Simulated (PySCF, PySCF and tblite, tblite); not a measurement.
# C7H11N: conformers and averaged spectra

Aim: find the conformers of C7H11N (`N#CC1CCCCC1`), weigh them, and average their properties.

Computed with tblite 0.8.0 (tight binding) and PySCF 2.14.0 (DFT, with response routines of our own); each step states its level. Atoms count from 0 throughout.

### Step 1. The starting structure

19 atoms, charge 0, multiplicity 1; geometry from: MMFF94s geometry.

Bonds of the start (Å): C1–C2 1.46, C2–C3 1.54, C2–C7 1.53, C2–H8 1.10, C3–C4 1.52, C3–H10 1.09, C3–H9 1.11, C4–C5 1.52, C4–H11 1.09, C4–H12 1.10, C5–C6 1.53, C5–H13 1.09, C5–H14 1.10, C6–C7 1.54, C6–H15 1.08, C6–H16 1.10, C7–H17 1.10, C7–H18 1.10, N0–C1 1.17.

### Step 2. GFN2-xTB relaxation, conformer 1

Job settings and geometry (Å):

```
{"job": {"xc": "GFN2-xTB", "basis": "xTB", "kind": "relax"}, "charge": 0, "multiplicity": 1}
N      3.595500     0.970500     0.635100
C      2.522800     0.719100     0.229200
C      1.192000     0.382800    -0.264400
C      0.133900     1.328200     0.342100
C     -1.279400     0.961500    -0.098000
C     -1.612100    -0.500500     0.172900
C     -0.567900    -1.432800    -0.438800
C      0.851700    -1.077600     0.024700
H      1.184700     0.531800    -1.354700
H      0.179100     1.268400     1.451200
H      0.347700     2.360000     0.077800
H     -2.007500     1.605000     0.404900
H     -1.380000     1.160800    -1.170300
H     -2.594900    -0.739100    -0.226900
H     -1.654800    -0.653300     1.261500
H     -0.626700    -1.377900    -1.516900
H     -0.795900    -2.467800    -0.154000
H      1.562900    -1.745800    -0.484200
H      0.939100    -1.284100     1.101400
```

Command:

```bash
> OMP_NUM_THREADS=1 python ens_run.py task.json out
```

This one command runs the whole study; its stages follow in the order run.

What it wrote:

```text
step      E/eV     max force
  0    -639.46807    3.664
  1    -639.20433   11.665
  2    -639.54159    1.060
  3    -639.54852    0.458
  4    -639.55680    0.643
  5    -639.56142    0.563
  6    -639.56490    0.219
  7    -639.56614    0.124
  8    -639.56750    0.226
  9    -639.56888    0.259
 10    -639.57030    0.180
 11    -639.57152    0.112
 12    -639.57274    0.175
 13    -639.57405    0.222
 14    -639.57516    0.166
 15    -639.57575    0.061
 16    -639.57605    0.056
 17    -639.57626    0.067
 18    -639.57648    0.060
 19    -639.57670    0.037
 20    -639.57670    0.037
 21    -639.57680    0.034
 22    -639.57680    0.212
 23    -639.57699    0.051
 24    -639.57704    0.041
 25    -639.57721    0.019
 26    -639.57732    0.025
 27    -639.57742    0.026
 28    -639.57753    0.021
 29    -639.57761    0.016
 30    -639.57765    0.016
 31    -639.57767    0.015
 32    -639.57770    0.012
 33    -639.57773    0.012
 34    -639.57776    0.013
 35    -639.57779    0.011
 36    -639.57781    0.011
 37    -639.57784    0.012
 38    -639.57786    0.010
 39    -639.57788    0.008
 40    -639.57789    0.007
 41    -639.57789    0.005
 42    -639.57790    0.003
```

Gain 0.110 eV; displacement 0.05 Å root mean square.

**GFN2-xTB relaxation, conformer 2**

Job settings and geometry (Å):

```
{"job": {"xc": "GFN2-xTB", "basis": "xTB", "kind": "relax"}, "charge": 0, "multiplicity": 1}
N     -1.579900     1.992800     1.979300
C     -1.201400     1.621200     0.946100
C     -0.689400     1.132300    -0.345400
C     -1.268300    -0.243300    -0.687900
C     -0.645600    -1.369800     0.166000
C      0.873300    -1.354400     0.071400
C      1.451600     0.011800     0.447300
C      0.842100     1.136100    -0.381500
H     -1.049600     1.836600    -1.111100
H     -2.360800    -0.263400    -0.542800
H     -1.081200    -0.466400    -1.741100
H     -0.958000    -1.268200     1.207300
H     -1.026400    -2.336100    -0.177300
H      1.193200    -1.610600    -0.949100
H      1.288500    -2.114700     0.737500
H      2.535000     0.002200     0.321500
H      1.274400     0.202000     1.519700
H      1.160500     1.001700    -1.426900
H      1.232100     2.099300    -0.040400
```

What it wrote:

```text
step      E/eV     max force
  0    -639.48196    2.295
  1    -639.43510    5.834
  2    -639.52908    0.501
  3    -639.53532    0.315
  4    -639.54556    0.281
  5    -639.54977    0.182
  6    -639.55176    0.105
  7    -639.55343    0.128
  8    -639.55536    0.155
  9    -639.55722    0.113
 10    -639.55909    0.103
 11    -639.56128    0.135
 12    -639.56398    0.186
 13    -639.56695    0.179
 14    -639.56960    0.122
 15    -639.57159    0.101
 16    -639.57309    0.103
 17    -639.57418    0.086
 18    -639.57491    0.058
 19    -639.57546    0.050
 20    -639.57597    0.058
 21    -639.57642    0.057
 22    -639.57674    0.038
 23    -639.57674    0.038
 24    -639.57686    0.053
 25    -639.57691    0.167
 26    -639.57712    0.034
 27    -639.57718    0.035
 28    -639.57736    0.034
 29    -639.57747    0.028
 30    -639.57762    0.031
 31    -639.57778    0.043
 32    -639.57797    0.042
 33    -639.57814    0.032
 34    -639.57831    0.032
 35    -639.57848    0.032
 36    -639.57864    0.037
 37    -639.57878    0.027
 38    -639.57890    0.027
 39    -639.57900    0.024
 40    -639.57909    0.022
 41    -639.57918    0.021
 42    -639.57927    0.023
 43    -639.57936    0.019
 44    -639.57943    0.019
 45    -639.57949    0.016
 46    -639.57955    0.019
 47    -639.57959    0.013
 48    -639.57961    0.010
 49    -639.57963    0.009
 50    -639.57965    0.010
 51    -639.57966    0.013
 52    -639.57968    0.012
 53    -639.57969    0.006
 54    -639.57970    0.005
 55    -639.57970    0.005
 56    -639.57970    0.007
 57    -639.57971    0.004
 58    -639.57971    0.004
```

Relaxing gained 0.098 eV and moved the atoms by 0.09 Å on average (rms).

### Step 3. DFT optimisation, start 1: PBE0-D3(BJ)/def2-SVP

Job settings and geometry (Å):

```
{"job": {"kind": "geom", "xc": "PBE0", "basis": "def2-SVP", "d3": "d3bj", "grid": 1, "maxiter": 40}, "charge": 0, "multiplicity": 1}
N      3.530209     0.962387     0.600120
C      2.488343     0.708756     0.202752
C      1.166642     0.383078    -0.274953
C      0.130759     1.315304     0.369406
C     -1.269518     0.960120    -0.120731
C     -1.594443    -0.497411     0.193601
C     -0.564494    -1.423651    -0.446781
C      0.839997    -1.083298     0.041847
H      1.156440     0.528681    -1.362911
H      0.178565     1.207872     1.455809
H      0.365337     2.353619     0.124331
H     -1.999829     1.616730     0.355826
H     -1.330110     1.121162    -1.200035
H     -2.592907    -0.742476    -0.173156
H     -1.590343    -0.644466     1.276140
H     -0.607728    -1.319105    -1.533863
H     -0.793665    -2.462541    -0.202321
H      1.574869    -1.736367    -0.434203
H      0.902073    -1.239141     1.121660
```

What it wrote:

```text
step      E/eV     max force
  0     -8911.81813   1.8868
  1     -8911.87674   0.1890
  2     -8911.87828   0.0375
  3     -8911.87827   0.0191
```

Run time: 42 s. Hardware: 1 thread of Arm Neoverse V2, shared host; peak memory 0.7 GiB.

The energy fell by 0.060 eV, and the atoms moved 0.03 Å (root mean square).

### Step 4. DFT optimisation, start 2: PBE0-D3(BJ)/def2-SVP

Job settings and geometry (Å):

```
{"job": {"kind": "geom", "xc": "PBE0", "basis": "def2-SVP", "d3": "d3bj", "grid": 1, "maxiter": 40}, "charge": 0, "multiplicity": 1}
N     -1.465248     1.801914     2.020561
C     -1.122823     1.503445     0.971078
C     -0.690906     1.127531    -0.354849
C     -1.252724    -0.254768    -0.719626
C     -0.658064    -1.334375     0.180033
C      0.864823    -1.335200     0.082497
C      1.422241     0.031403     0.470244
C      0.843418     1.121456    -0.427111
H     -1.087865     1.879727    -1.049267
H     -2.341169    -0.246939    -0.626919
H     -1.002688    -0.465822    -1.762310
H     -0.955187    -1.146014     1.214491
H     -1.052703    -2.310153    -0.110663
H      1.164741    -1.574649    -0.941123
H      1.276796    -2.102732     0.739913
H      2.510966     0.029248     0.386645
H      1.165210     0.245918     1.510288
H      1.140467     0.941167    -1.463204
H      1.230912     2.098093    -0.128138
```

What it wrote:

```text
step      E/eV     max force
  0     -8911.83106   1.8914
  1     -8911.88985   0.1520
  2     -8911.89107   0.0160
```

It took 31 s on 1 thread of Arm Neoverse V2, shared host; peak memory 0.71 GiB.

Gain 0.060 eV; displacement 0.04 Å root mean square.

### Step 5. Shieldings, conformer 1: PBE0/pcSseg-1 in chloroform

Job settings and geometry (Å):

```
{"job": {"xc": "PBE0", "basis": "pcSseg-1", "solvent": "chloroform", "kind": "nmr", "pop": true}, "charge": 0, "multiplicity": 1}
N      3.585247     0.989333     0.564758
C      2.521098     0.720070     0.196601
C      1.172308     0.380431    -0.249721
C      0.127065     1.320449     0.370620
C     -1.274909     0.962764    -0.107576
C     -1.609856    -0.498624     0.171119
C     -0.567770    -1.432539    -0.435011
C      0.839323    -1.091213     0.040582
H      1.159681     0.526798    -1.345923
H      0.183995     1.232027     1.469174
H      0.372476     2.364999     0.124935
H     -2.010960     1.626738     0.372438
H     -1.347249     1.153995    -1.193490
H     -2.612618    -0.742015    -0.214427
H     -1.649214    -0.659736     1.263589
H     -0.606325    -1.357790    -1.536787
H     -0.798093    -2.481013    -0.188663
H      1.585598    -1.743998    -0.437594
H      0.920400    -1.261422     1.127913
```

What it wrote:

```text
coarse grid: 15488 points
cycle   1  E = -327.5837992470  dE =  8.919e-01  |g| = 4.736e-01  |ddm| = 3.869e+00
cycle   2  E = -327.4912456623  dE =  9.255e-02  |g| = 8.207e-01  |ddm| = 1.090e+00
cycle   3  E = -327.6361687428  dE = -1.449e-01  |g| = 1.417e-01  |ddm| = 6.784e-01
cycle   4  E = -327.6404582682  dE = -4.290e-03  |g| = 4.655e-02  |ddm| = 1.298e-01
cycle   5  E = -327.6409421865  dE = -4.839e-04  |g| = 8.723e-03  |ddm| = 4.560e-02
cycle   6  E = -327.6409597431  dE = -1.756e-05  |g| = 1.561e-03  |ddm| = 9.726e-03
cycle   7  E = -327.6409602881  dE = -5.450e-07  |g| = 3.772e-04  |ddm| = 1.624e-03
final grid: 148544 points
cycle   8  E = -327.6901991530  dE = -4.929e-05  |g| = 7.729e-03  |ddm| = 3.356e-02
cycle   9  E = -327.6901928877  dE =  6.265e-06  |g| = 9.299e-03  |ddm| = 1.469e-02
cycle  10  E = -327.6902147999  dE = -2.191e-05  |g| = 7.667e-04  |ddm| = 7.961e-03
cycle  11  E = -327.6902149233  dE = -1.234e-07  |g| = 2.438e-04  |ddm| = 9.745e-04
cycle  12  E = -327.6902149302  dE = -6.864e-09  |g| = 1.668e-04  |ddm| = 2.807e-04
cycle  13  E = -327.6902149361  dE = -5.903e-09  |g| = 2.389e-05  |ddm| = 1.190e-04
cycle  14  E = -327.6902149362  dE = -1.279e-10  |g| = 3.303e-06  |ddm| = 2.110e-05
converged SCF energy = -327.6902149362

GIAO shielding tensors (ppm)
atom      isotropic    diamagn.    paramagn.     s11        s22        s33       span
  0 N      -18.260     341.639    -359.899   -175.715   -173.138    294.074    469.789
  1 C       52.292     258.359    -206.067    -72.802    -65.262    294.940    367.742
  2 C      155.838     247.882     -92.044    145.951    153.735    167.828     21.877
  3 C      152.775     246.125     -93.349    146.817    151.595    159.914     13.097
  4 C      157.260     245.748     -88.488    154.056    158.739    158.984      4.928
  5 C      157.592     246.293     -88.702    153.277    157.805    161.693      8.416
  6 C      157.276     245.754     -88.478    154.059    158.775    158.993      4.934
  7 C      152.874     246.078     -93.204    146.942    151.765    159.916     12.973
  8 H       29.088      29.355      -0.267     25.246     28.477     33.540      8.294
  9 H       29.922      30.271      -0.349     26.334     28.726     34.706      8.371
 10 H       29.378      29.308       0.070     24.430     28.199     35.503     11.073
 11 H       29.565      28.713       0.852     24.557     27.376     36.762     12.205
 12 H       30.072      29.763       0.309     26.168     28.124     35.923      9.756
 13 H       29.709      28.616       1.093     24.880     27.322     36.925     12.045
 14 H       30.107      29.789       0.317     26.555     27.900     35.865      9.309
 15 H       30.073      29.761       0.312     26.167     28.123     35.928      9.761
 16 H       29.566      28.711       0.855     24.558     27.375     36.763     12.204
 17 H       29.380      29.282       0.098     24.429     28.195     35.518     11.089
 18 H       29.925      30.253      -0.328     26.331     28.726     34.719      8.388
```

Run time: 23 s. Hardware: 1 thread of Arm Neoverse V2, shared host; peak memory 1 GiB.

This run: HOMO -8.68 eV, LUMO 0.89 eV; dipole 5.28 D.

### Step 6. Single-point energy, conformer 1: CAM-B3LYP/def2-SVPD in chloroform

The job, as its differences from that of step 5:

```diff
@@ -1,2 +1,2 @@
-{"job": {"xc": "PBE0", "basis": "pcSseg-1", "solvent": "chloroform", "kind": "nmr", "pop": true}, "charge": 0, "multiplicity": 1}
+{"job": {"xc": "CAM-B3LYP", "basis": "def2-SVPD", "solvent": "chloroform", "kind": "sp"}, "charge": 0, "multiplicity": 1}
 N      3.585247     0.989333     0.564758
```

What it wrote:

```text
coarse grid: 15488 points
cycle   1  E = -327.5925261577  dE =  1.079e+00  |g| = 4.682e-01  |ddm| = 6.863e+00
cycle   2  E = -327.5341938385  dE =  5.833e-02  |g| = 7.387e-01  |ddm| = 1.662e+00
cycle   3  E = -327.6495579146  dE = -1.154e-01  |g| = 6.055e-02  |ddm| = 9.667e-01
cycle   4  E = -327.6501964919  dE = -6.386e-04  |g| = 3.946e-02  |ddm| = 1.556e-01
cycle   5  E = -327.6505780529  dE = -3.816e-04  |g| = 4.414e-03  |ddm| = 7.386e-02
cycle   6  E = -327.6505831127  dE = -5.060e-06  |g| = 1.143e-03  |ddm| = 1.765e-02
final grid: 148544 points
cycle   7  E = -327.7176130707  dE = -4.882e-05  |g| = 3.643e-03  |ddm| = 1.249e-01
cycle   8  E = -327.7176133436  dE = -2.729e-07  |g| = 3.648e-03  |ddm| = 1.625e-02
cycle   9  E = -327.7176166417  dE = -3.298e-06  |g| = 5.092e-04  |ddm| = 6.500e-03
cycle  10  E = -327.7176166644  dE = -2.270e-08  |g| = 4.344e-04  |ddm| = 1.166e-03
cycle  11  E = -327.7176167027  dE = -3.830e-08  |g| = 3.803e-05  |ddm| = 6.845e-04
cycle  12  E = -327.7176167031  dE = -4.095e-10  |g| = 8.022e-06  |ddm| = 1.596e-04
converged SCF energy = -327.7176167031
```

It took 19 s on 1 thread of Arm Neoverse V2, shared host; peak memory 1.2 GiB.

Key values: HOMO -10.04 eV, LUMO 1.37 eV; dipole 5.43 D.

### Step 7. Shieldings, conformer 2: PBE0/pcSseg-1 in chloroform

Job settings and geometry (Å):

```
{"job": {"xc": "PBE0", "basis": "pcSseg-1", "solvent": "chloroform", "kind": "nmr", "pop": false}, "charge": 0, "multiplicity": 1}
N     -1.502943     1.860567     2.035590
C     -1.151773     1.546870     0.977828
C     -0.693943     1.130278    -0.349147
C     -1.258449    -0.255226    -0.707404
C     -0.655898    -1.350530     0.164231
C      0.868325    -1.343674     0.097555
C      1.438596     0.024955     0.457200
C      0.843160     1.124583    -0.413839
H     -1.084833     1.877095    -1.060124
H     -2.356523    -0.246563    -0.627597
H     -1.016187    -0.444702    -1.767167
H     -0.978996    -1.199411     1.209331
H     -1.051919    -2.331101    -0.144133
H      1.188227    -1.612965    -0.925898
H      1.282558    -2.116586     0.764388
H      2.535680     0.024933     0.358101
H      1.222570     0.246710     1.517194
H      1.126866     0.961916    -1.467765
H      1.235678     2.112103    -0.125802
```

What it wrote:

```text
coarse grid: 15488 points
cycle   1  E = -327.5826702585  dE =  8.891e-01  |g| = 4.739e-01  |ddm| = 3.831e+00
cycle   2  E = -327.4945379933  dE =  8.813e-02  |g| = 8.072e-01  |ddm| = 1.032e+00
cycle   3  E = -327.6350102737  dE = -1.405e-01  |g| = 1.485e-01  |ddm| = 6.232e-01
cycle   4  E = -327.6396948499  dE = -4.685e-03  |g| = 4.766e-02  |ddm| = 1.355e-01
cycle   5  E = -327.6401995955  dE = -5.047e-04  |g| = 7.318e-03  |ddm| = 4.422e-02
cycle   6  E = -327.6402115105  dE = -1.191e-05  |g| = 1.476e-03  |ddm| = 8.206e-03
cycle   7  E = -327.6402120115  dE = -5.010e-07  |g| = 3.248e-04  |ddm| = 1.654e-03
final grid: 148544 points
cycle   8  E = -327.6898450001  dE = -5.074e-05  |g| = 8.348e-03  |ddm| = 3.343e-02
cycle   9  E = -327.6898366858  dE =  8.314e-06  |g| = 1.024e-02  |ddm| = 1.614e-02
cycle  10  E = -327.6898631036  dE = -2.642e-05  |g| = 8.769e-04  |ddm| = 8.963e-03
cycle  11  E = -327.6898632074  dE = -1.038e-07  |g| = 5.388e-04  |ddm| = 1.065e-03
cycle  12  E = -327.6898632664  dE = -5.900e-08  |g| = 1.053e-04  |ddm| = 3.884e-04
cycle  13  E = -327.6898632688  dE = -2.431e-09  |g| = 2.221e-05  |ddm| = 9.383e-05
cycle  14  E = -327.6898632689  dE = -1.214e-10  |g| = 2.741e-06  |ddm| = 2.581e-05
converged SCF energy = -327.6898632689

GIAO shielding tensors (ppm)
atom      isotropic    diamagn.    paramagn.     s11        s22        s33       span
  0 N      -22.996     341.857    -364.853   -189.690   -176.922    297.625    487.315
  1 C       52.735     260.783    -208.048    -71.738    -62.053    291.997    363.735
  2 C      156.599     249.414     -92.815    144.261    154.604    170.931     26.670
  3 C      153.452     246.079     -92.626    148.243    152.820    159.295     11.052
  4 C      160.103     246.927     -86.824    154.299    161.149    164.860     10.560
  5 C      156.760     246.534     -89.773    152.777    157.656    159.848      7.071
  6 C      160.111     246.931     -86.820    154.275    161.170    164.889     10.614
  7 C      153.405     246.091     -92.686    148.194    152.738    159.283     11.089
  8 H       28.530      28.493       0.036     24.497     26.000     35.092     10.595
  9 H       29.434      29.333       0.101     24.915     27.379     36.009     11.094
 10 H       29.806      30.140      -0.333     26.107     27.475     35.836      9.729
 11 H       29.642      30.854      -1.212     26.317     28.108     34.502      8.185
 12 H       29.721      29.120       0.602     24.685     27.391     37.089     12.404
 13 H       30.092      30.022       0.070     26.154     28.029     36.091      9.937
 14 H       29.586      29.182       0.404     24.850     27.246     36.663     11.813
 15 H       29.722      29.124       0.598     24.686     27.390     37.089     12.403
 16 H       29.641      30.862      -1.221     26.314     28.111     34.498      8.184
 17 H       29.805      30.143      -0.338     26.107     27.475     35.833      9.726
 18 H       29.433      29.341       0.091     24.914     27.378     36.005     11.091
```

Run time: 22 s. Hardware: 1 thread of Arm Neoverse V2, shared host; peak memory 1.2 GiB.

In short: HOMO -8.68 eV, LUMO 0.76 eV; dipole 4.95 D.

### Step 8. Single-point energy, conformer 2: CAM-B3LYP/def2-SVPD in chloroform

The job, as its differences from that of step 7:

```diff
@@ -1,2 +1,2 @@
-{"job": {"xc": "PBE0", "basis": "pcSseg-1", "solvent": "chloroform", "kind": "nmr", "pop": false}, "charge": 0, "multiplicity": 1}
+{"job": {"xc": "CAM-B3LYP", "basis": "def2-SVPD", "solvent": "chloroform", "kind": "sp"}, "charge": 0, "multiplicity": 1}
 N     -1.502943     1.860567     2.035590
```

What it wrote:

```text
coarse grid: 15488 points
cycle   1  E = -327.5906486112  dE =  1.077e+00  |g| = 4.706e-01  |ddm| = 6.714e+00
cycle   2  E = -327.5333206866  dE =  5.733e-02  |g| = 7.374e-01  |ddm| = 1.692e+00
cycle   3  E = -327.6481521010  dE = -1.148e-01  |g| = 6.751e-02  |ddm| = 9.177e-01
cycle   4  E = -327.6489452730  dE = -7.932e-04  |g| = 4.229e-02  |ddm| = 1.550e-01
cycle   5  E = -327.6493820074  dE = -4.367e-04  |g| = 3.776e-03  |ddm| = 7.598e-02
cycle   6  E = -327.6493857354  dE = -3.728e-06  |g| = 1.008e-03  |ddm| = 1.535e-02
final grid: 148544 points
cycle   7  E = -327.7166284390  dE = -4.756e-05  |g| = 3.805e-03  |ddm| = 1.211e-01
cycle   8  E = -327.7166286642  dE = -2.252e-07  |g| = 3.823e-03  |ddm| = 1.667e-02
cycle   9  E = -327.7166322622  dE = -3.598e-06  |g| = 5.797e-04  |ddm| = 6.138e-03
cycle  10  E = -327.7166323015  dE = -3.934e-08  |g| = 4.265e-04  |ddm| = 1.243e-03
cycle  11  E = -327.7166323384  dE = -3.692e-08  |g| = 3.519e-05  |ddm| = 6.287e-04
cycle  12  E = -327.7166323388  dE = -3.567e-10  |g| = 7.823e-06  |ddm| = 1.584e-04
converged SCF energy = -327.7166323388
```

It took 19 s on 1 thread of Arm Neoverse V2, shared host; peak memory 1.1 GiB.

Key values: HOMO -10.04 eV, LUMO 1.32 eV; dipole 5.09 D.

[end of part 1 of 2]
